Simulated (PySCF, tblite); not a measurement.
# C6H9BrO: geometry, infrared bands and NMR shifts

What infrared bands and NMR shifts should C6H9BrO (`CC1(C)C[C@@H]1C(=O)Br`) show?

The runs use tblite 0.8.0 and PySCF 2.14.0, with density-fitted response routines of our own; the level of theory stands in each step. All values are computed, except where a source is named. Atoms count from 0, in the outputs and in this text.

## 1. Starting geometry

17 atoms, charge 0, multiplicity 1; geometry from: force field or distance geometry start.

Bonds of the start (Å): C0–C1 1.51, C1–C2 1.49, C1–C3 1.51, C3–C4 1.51, C4–C5 1.47, C5–O6 1.22, C5–Br7 1.91, C4–C1 1.53, C0–H8 1.10, C0–H9 1.10, C0–H10 1.09, C2–H11 1.11, C2–H12 1.08, C2–H13 1.10, C3–H14 1.07, C3–H15 1.11, C4–H16 1.09.

## 2. Relaxing the molecule with GFN2-xTB

What the job is given:

```
{"job": {"kind": "relax", "xc": "GFN2-xTB", "basis": "xTB"}, "charge": 0, "multiplicity": 1}
C     -1.224300     0.070700     1.157900
C     -0.371200    -0.017500    -0.081800
C     -0.938500     0.658400    -1.278900
C      0.403500    -1.295500    -0.291000
C      1.151300    -0.036600     0.071700
C      1.806900     0.118000     1.378600
O      2.196100    -0.824500     2.048700
Br     2.102700     1.878900     2.069400
H     -2.227800    -0.324300     0.950500
H     -1.340100     1.116800     1.475000
H     -0.828800    -0.496000     2.000300
H     -1.926200     0.227800    -1.531200
H     -0.306300     0.562700    -2.150700
H     -1.078600     1.729800    -1.088200
H      0.506500    -1.683300    -1.287600
H      0.338400    -2.082100     0.482600
H      1.729300     0.408600    -0.741700
```

Started as:

```console
OMP_NUM_THREADS=1 python probes_run.py task.json out
```

One launch serves the whole session: the jobs run in the order shown.

Log:

```text
step      E/eV     max force
  0    -695.63974    3.127
  1    -695.68857    3.699
  2    -695.75958    0.819
  3    -695.77294    0.567
  4    -695.79191    0.307
  5    -695.79891    0.309
  6    -695.81076    0.332
  7    -695.81884    0.271
  8    -695.82467    0.174
  9    -695.82794    0.176
 10    -695.83052    0.146
 11    -695.83283    0.127
 12    -695.83483    0.156
 13    -695.83706    0.157
 14    -695.84016    0.148
 15    -695.84399    0.157
 16    -695.84788    0.165
 17    -695.85142    0.163
 18    -695.85472    0.162
 19    -695.85815    0.150
 20    -695.86154    0.135
 21    -695.86442    0.123
 22    -695.86682    0.147
 23    -695.86904    0.120
 24    -695.87122    0.124
 25    -695.87328    0.122
 26    -695.87542    0.134
 27    -695.87808    0.158
 28    -695.88045    0.503
 29    -695.88480    0.205
 30    -695.88937    0.166
 31    -695.89313    0.142
 32    -695.89524    0.131
 33    -695.89888    0.137
 34    -695.90202    0.154
 35    -695.90424    0.331
 36    -695.90626    0.124
 37    -695.90794    0.099
 38    -695.91068    0.150
 39    -695.91249    0.152
 40    -695.91611    0.110
 41    -695.91894    0.155
 42    -695.92113    0.117
 43    -695.92257    0.343
 44    -695.92484    0.118
 45    -695.92851    0.226
 46    -695.93138    0.208
 47    -695.93402    0.115
 48    -695.93605    0.106
 49    -695.93801    0.171
 50    -695.93953    0.200
 51    -695.94023    0.070
 52    -695.94053    0.047
 53    -695.94073    0.034
 54    -695.94110    0.048
 55    -695.94139    0.042
 56    -695.94171    0.036
 57    -695.94200    0.040
 58    -695.94237    0.040
 59    -695.94279    0.040
 60    -695.94319    0.040
 61    -695.94354    0.056
 62    -695.94387    0.081
 63    -695.94425    0.084
 64    -695.94464    0.063
 65    -695.94497    0.040
 66    -695.94525    0.039
 67    -695.94551    0.041
 68    -695.94580    0.041
 69    -695.94609    0.057
 70    -695.94636    0.074
 71    -695.94664    0.077
 72    -695.94691    0.053
 73    -695.94714    0.031
 74    -695.94729    0.038
 75    -695.94738    0.035
 76    -695.94744    0.027
 77    -695.94749    0.018
 78    -695.94755    0.020
 79    -695.94762    0.022
 80    -695.94769    0.020
 81    -695.94775    0.019
 82    -695.94780    0.022
 83    -695.94784    0.022
 84    -695.94788    0.019
 85    -695.94792    0.014
 86    -695.94795    0.014
 87    -695.94798    0.016
 88    -695.94800    0.017
 89    -695.94803    0.016
 90    -695.94806    0.011
 91    -695.94808    0.010
 92    -695.94810    0.011
 93    -695.94811    0.011
 94    -695.94813    0.012
 95    -695.94815    0.017
 96    -695.94818    0.020
 97    -695.94821    0.016
 98    -695.94823    0.010
 99    -695.94825    0.009
```

Along the way: (not every step is listed)

| step | energy from step 0 (eV) | largest force (eV/Å) |
| --- | --- | --- |
| 0 | 0.0000 | 3.1270 |
| 1 | -0.0488 | 3.6992 |
| 2 | -0.1198 | 0.8189 |
| 3 | -0.1332 | 0.5667 |
| 4 | -0.1522 | 0.3066 |
| 5 | -0.1592 | 0.3086 |
| 6 | -0.1710 | 0.3317 |
| 7 | -0.1791 | 0.2713 |
| 8 | -0.1849 | 0.1735 |
| 16 | -0.2081 | 0.1645 |
| 24 | -0.2315 | 0.1239 |
| 32 | -0.2555 | 0.1313 |
| 40 | -0.2764 | 0.1097 |
| 48 | -0.2963 | 0.1063 |
| 56 | -0.3020 | 0.0363 |
| 64 | -0.3049 | 0.0634 |
| 72 | -0.3072 | 0.0529 |
| 80 | -0.3080 | 0.0197 |
| 88 | -0.3083 | 0.0175 |
| 94 | -0.3084 | 0.0118 |
| 95 | -0.3084 | 0.0175 |
| 96 | -0.3084 | 0.0205 |
| 97 | -0.3085 | 0.0162 |
| 98 | -0.3085 | 0.0099 |
| 99 | -0.3085 | 0.0091 |

Close pairs (by a distance rule), those that changed most:

| bond | before (Å) | after (Å) | change (Å) |
| --- | --- | --- | --- |
| C5–Br7 | 1.915 | 1.995 | +0.081 |
| C5–O6 | 1.220 | 1.184 | -0.036 |
| C1–C3 | 1.509 | 1.483 | -0.026 |
| C3–H15 | 1.105 | 1.080 | -0.025 |
| C4–C5 | 1.470 | 1.446 | -0.024 |
| C1–C2 | 1.487 | 1.510 | +0.023 |
| C2–H11 | 1.107 | 1.089 | -0.018 |
| C3–C4 | 1.509 | 1.521 | +0.012 |

The next job starts from the end point, and lists it.

## 3. Vibrational analysis with GFN2-xTB

What the job is given:

```
{"job": {"kind": "ir", "xc": "GFN2-xTB", "basis": "xTB"}, "charge": 0, "multiplicity": 1}
C     -1.284158    -0.056424     1.155506
C     -0.398670    -0.076196    -0.065555
C     -0.976766     0.669162    -1.245190
C      0.470938    -1.251285    -0.317393
C      1.125613     0.055476     0.102579
C      1.697647     0.137665     1.427970
O      1.483861    -0.491841     2.407848
Br     3.049910     1.600583     1.535200
H     -2.224181    -0.556688     0.929152
H     -1.505322     0.968674     1.448372
H     -0.819738    -0.565049     1.995468
H     -1.943403     0.244111    -1.509375
H     -0.324799     0.603630    -2.112301
H     -1.124008     1.718811    -0.997721
H      0.650454    -1.577212    -1.330703
H      0.479420    -2.045698     0.414217
H      1.636205     0.634311    -0.654705
```

Log:

```text
mode    cm-1     km/mol
  1      44.3      0.19
  2     117.4      0.74
  3     152.1      1.29
  4     165.4      0.89
  5     203.2      0.66
  6     239.8      2.06
  7     309.6      2.97
  8     336.6      0.25
  9     364.6      0.28
 10     391.4      3.07
 11     413.8      1.48
 12     603.1     13.67
 13     685.6    109.60
 14     740.7      1.12
 15     846.0      7.31
 16     899.6     99.14
 17     914.7     10.89
 18     974.6     11.64
 19     984.6      2.04
 20    1010.5    113.68
 21    1037.0     12.20
 22    1068.3      4.81
 23    1093.1      2.33
 24    1124.1     65.30
 25    1132.7     73.64
 26    1262.6     34.24
 27    1315.4     46.20
 28    1386.3     56.30
 29    1410.3     15.60
 30    1422.5     17.69
 31    1459.1     39.31
 32    1480.7      0.22
 33    1483.5      2.85
 34    1493.0      7.54
 35    1500.6      9.38
 36    1837.0    416.82
 37    3022.3     10.47
 38    3026.0     40.51
 39    3029.2      3.45
 40    3035.4     36.36
 41    3047.2     20.14
 42    3060.4      8.48
 43    3074.3     19.82
 44    3088.8      9.33
 45    3106.5     11.87
```

The strongest bands and the atoms that carry them (share of the mass-weighted mode):

| cm⁻¹ | km/mol | atoms |
| --- | --- | --- |
| 686 | 109.6 | C5 50 %, C4 19 %, O6 13 % |
| 900 | 99.1 | H16 21 %, C3 20 %, H14 19 % |
| 1010 | 113.7 | H10 12 %, H16 11 %, H9 11 % |
| 1124 | 65.3 | C1 26 %, H8 15 %, H11 13 %, H13 10 % |
| 1133 | 73.6 | H16 35 %, C4 25 % |
| 1315 | 46.2 | H16 36 %, C1 31 %, C4 12 % |
| 1386 | 56.3 | C1 26 %, H14 25 %, H15 24 %, C4 11 % |
| 1837 | 416.8 | C5 61 %, O6 37 % |

## 4. NMR shieldings: PBE0/pcSseg-1

The job, as its differences from that of step 3:

```diff
@@ -1,2 +1,2 @@
-{"job": {"kind": "ir", "xc": "GFN2-xTB", "basis": "xTB"}, "charge": 0, "multiplicity": 1}
+{"job": {"kind": "nmr", "xc": "PBE0", "basis": "pcSseg-1"}, "charge": 0, "multiplicity": 1}
 C     -1.284158    -0.056424     1.155506
```

Level: GIAO PBE0/pcSseg-1 NMR shielding, non-relativistic, gas phase.

Log:

```text
coarse grid: 65840 points
cycle   1  E = -2882.3132589963  dE = -7.316e-03  |g| = 1.049e+00  |ddm| = 3.772e+00
cycle   2  E = -2881.7544335391  dE =  5.588e-01  |g| = 1.924e+00  |ddm| = 1.929e+00
cycle   3  E = -2882.4260798120  dE = -6.716e-01  |g| = 3.872e-01  |ddm| = 1.721e+00
cycle   4  E = -2882.4536204977  dE = -2.754e-02  |g| = 1.180e-01  |ddm| = 4.281e-01
cycle   5  E = -2882.4566253575  dE = -3.005e-03  |g| = 4.226e-02  |ddm| = 1.475e-01
cycle   6  E = -2882.4570120437  dE = -3.867e-04  |g| = 1.200e-02  |ddm| = 5.184e-02
cycle   7  E = -2882.4570473378  dE = -3.529e-05  |g| = 2.057e-03  |ddm| = 1.483e-02
cycle   8  E = -2882.4570482670  dE = -9.292e-07  |g| = 8.637e-04  |ddm| = 3.140e-03
final grid: 139880 points
cycle   9  E = -2882.4571242587  dE =  9.396e-08  |g| = 1.260e-03  |ddm| = 3.879e-03
cycle  10  E = -2882.4571237642  dE =  4.946e-07  |g| = 1.945e-03  |ddm| = 3.474e-03
cycle  11  E = -2882.4571246229  dE = -8.588e-07  |g| = 2.559e-04  |ddm| = 2.169e-03
cycle  12  E = -2882.4571246357  dE = -1.281e-08  |g| = 3.176e-05  |ddm| = 2.220e-04
cycle  13  E = -2882.4571246359  dE = -1.883e-10  |g| = 8.522e-06  |ddm| = 3.203e-05
converged SCF energy = -2882.4571246359

GIAO shielding tensors (ppm)
atom      isotropic    diamagn.    paramagn.     s11        s22        s33       span
  0 C      166.748     245.453     -78.705    153.818    157.974    188.453     34.634
  1 C      150.670     252.564    -101.894    119.138    159.003    173.868     54.730
  2 C      158.494     244.941     -86.448    136.942    149.753    188.786     51.844
  3 C      154.949     252.288     -97.340    137.274    155.218    172.355     35.081
  4 C      143.821     255.483    -111.662    111.239    124.452    195.771     84.531
  5 C       -3.604     247.196    -250.799    -99.819     35.384     53.623    153.442
  6 O     -241.799     398.918    -640.717   -614.893   -318.477    207.974    822.866
  7 Br    1457.861    3123.130   -1665.269    586.038    949.301   2838.244   2252.206
  8 H       30.392      29.540       0.852     26.123     27.598     37.454     11.332
  9 H       30.506      29.862       0.644     26.477     27.937     37.104     10.627
 10 H       30.085      30.760      -0.675     24.205     29.980     36.070     11.865
 11 H       30.091      29.490       0.602     25.707     27.361     37.205     11.498
 12 H       31.128      30.530       0.598     26.429     28.894     38.061     11.632
 13 H       29.907      29.737       0.170     25.895     27.627     36.200     10.306
 14 H       30.579      32.174      -1.595     25.610     27.164     38.962     13.352
 15 H       30.373      32.477      -2.104     25.725     28.205     37.188     11.464
 16 H       29.378      32.971      -3.592     21.711     31.049     35.374     13.663
```

Wall time 1.8 min (1 thread, shared host).

The references, computed at this level on geometries of the same kind, shield at (ppm): 1H TMS 31.72, 13C TMS 186.9, 17O H2O 336.1, 79Br HBr 2622. Their shielding less the atom's gives the shift. The references are single molecules in the gas phase, so shifts against H2O, NH3, PH3, H3PO4 or CFCl3 are not on the usual liquid scales and can be off by tens of ppm. Atoms listed in one row are averaged.

| atoms | environment | σ (ppm) | δ (ppm) | δ scaled to CDCl3 |
| --- | --- | --- | --- | --- |
| C5 | carbonyl carbon | -3.6 | 190.5 | 169.2 |
| C4 | three-membered-ring carbon | 143.8 | 43.1 | 40.2 |
| C1 | three-membered-ring carbon | 150.7 | 36.3 | 33.5 |
| C3 | three-membered-ring carbon | 154.9 | 32.0 | 29.3 |
| C2 | methyl carbon | 158.5 | 28.4 | 25.8 |
| C0 | methyl carbon | 166.7 | 20.2 | 17.8 |
| H16 | hydrogen on a three-membered-ring carbon | 29.38 | 2.34 | 2.31 |
| H8, H9, H10 | hydrogen on a methyl carbon | 30.33 | 1.39 | 1.42 |
| H15 | hydrogen on a three-membered-ring carbon | 30.37 | 1.34 | 1.37 |
| H11, H12, H13 | hydrogen on a methyl carbon | 30.38 | 1.34 | 1.37 |
| H14 | hydrogen on a three-membered-ring carbon | 30.58 | 1.14 | 1.18 |
| O6 | carbonyl oxygen | -241.8 | 577.9 | – |
| Br7 | bromine bonded to C | 1458 | 1164 | – |

The scaled column applies a straight-line fit of computed shieldings to shifts measured in CDCl3, with any fitted terms for Cl, Br or S neighbours (root-mean-square error 0.16 ppm for H, 1.9 ppm for C).

The run also stored atomic charges by several schemes (e):

| atoms | Mulliken | IAO | Hirshfeld | ESP fit |
| --- | --- | --- | --- | --- |
| C0 | -0.13 | -0.43 | -0.12 | -0.53 |
| C1 | -0.54 | 0.07 | 0.04 | 0.34 |
| C2 | -0.12 | -0.42 | -0.11 | -0.70 |
| C3 | -0.02 | -0.27 | -0.07 | -0.30 |
| C4 | -0.19 | -0.21 | -0.06 | -0.05 |
| C5 | 0.35 | 0.34 | 0.18 | 0.27 |
| O6 | -0.30 | -0.35 | -0.18 | -0.30 |
| Br7 | -0.21 | -0.13 | -0.10 | -0.16 |

Mayer bond orders: C0–C1 1.05, C1–C2 1.05, C1–C3 0.93, C3–C4 0.87, C4–C5 0.94, C5–O6 2.04, C5–Br7 0.92, C4–C1 0.83.

Ring of atoms C1, C3, C4: NICS(0) -44.8, NICS(1) -8.1, NICS(1)zz -20.0 ppm (means of both faces).

In rings of three or four atoms NICS is ruled by the nearby σ bonds, so it says little on aromaticity.

## 5. What came out

| quantity | value |
| --- | --- |
| strongest single infrared mode (GFN2-xTB) | 1837 cm⁻¹, 417 km/mol |
| zero-point energy (GFN2-xTB) | 84.9 kcal/mol |
| 13C shifts against TMS (PBE0/pcSseg-1) | 190.5, 43.1, 36.3, 32.0, 28.4, 20.2 ppm |
| 1H shifts against TMS (PBE0/pcSseg-1, means over atoms taken as alike) | 2.34, 1.39, 1.34, 1.34, 1.14 ppm |
| 17O shifts against H2O (PBE0/pcSseg-1) | 577.9 ppm |
| 79Br shifts against HBr (PBE0/pcSseg-1) | 1164 ppm |

Over 99 steps the energy fell by 0.309 eV; of the close pairs, C5–Br7 changed most, 1.915 to 1.995 Å. No mode is imaginary among the 45: a minimum at this level. The strongest single mode, at 1837 cm⁻¹, moves mainly C5 and O6. Unscaled tight-binding wavenumbers are off by several per cent, some by more. Its intensities can rank the bands wrongly. C5 stands next to heavy halogen, whose spin-orbit shielding this run leaves out, so the computed shift lies too far downfield, most of all for carbon beside Br or I. At PBE0/pcSseg-1: The largest span, 2252 ppm, is at Br7, where the paramagnetic term is -1665 ppm. Spin-orbit coupling is left out, which matters for shieldings and couplings at and beside the heavy atoms.
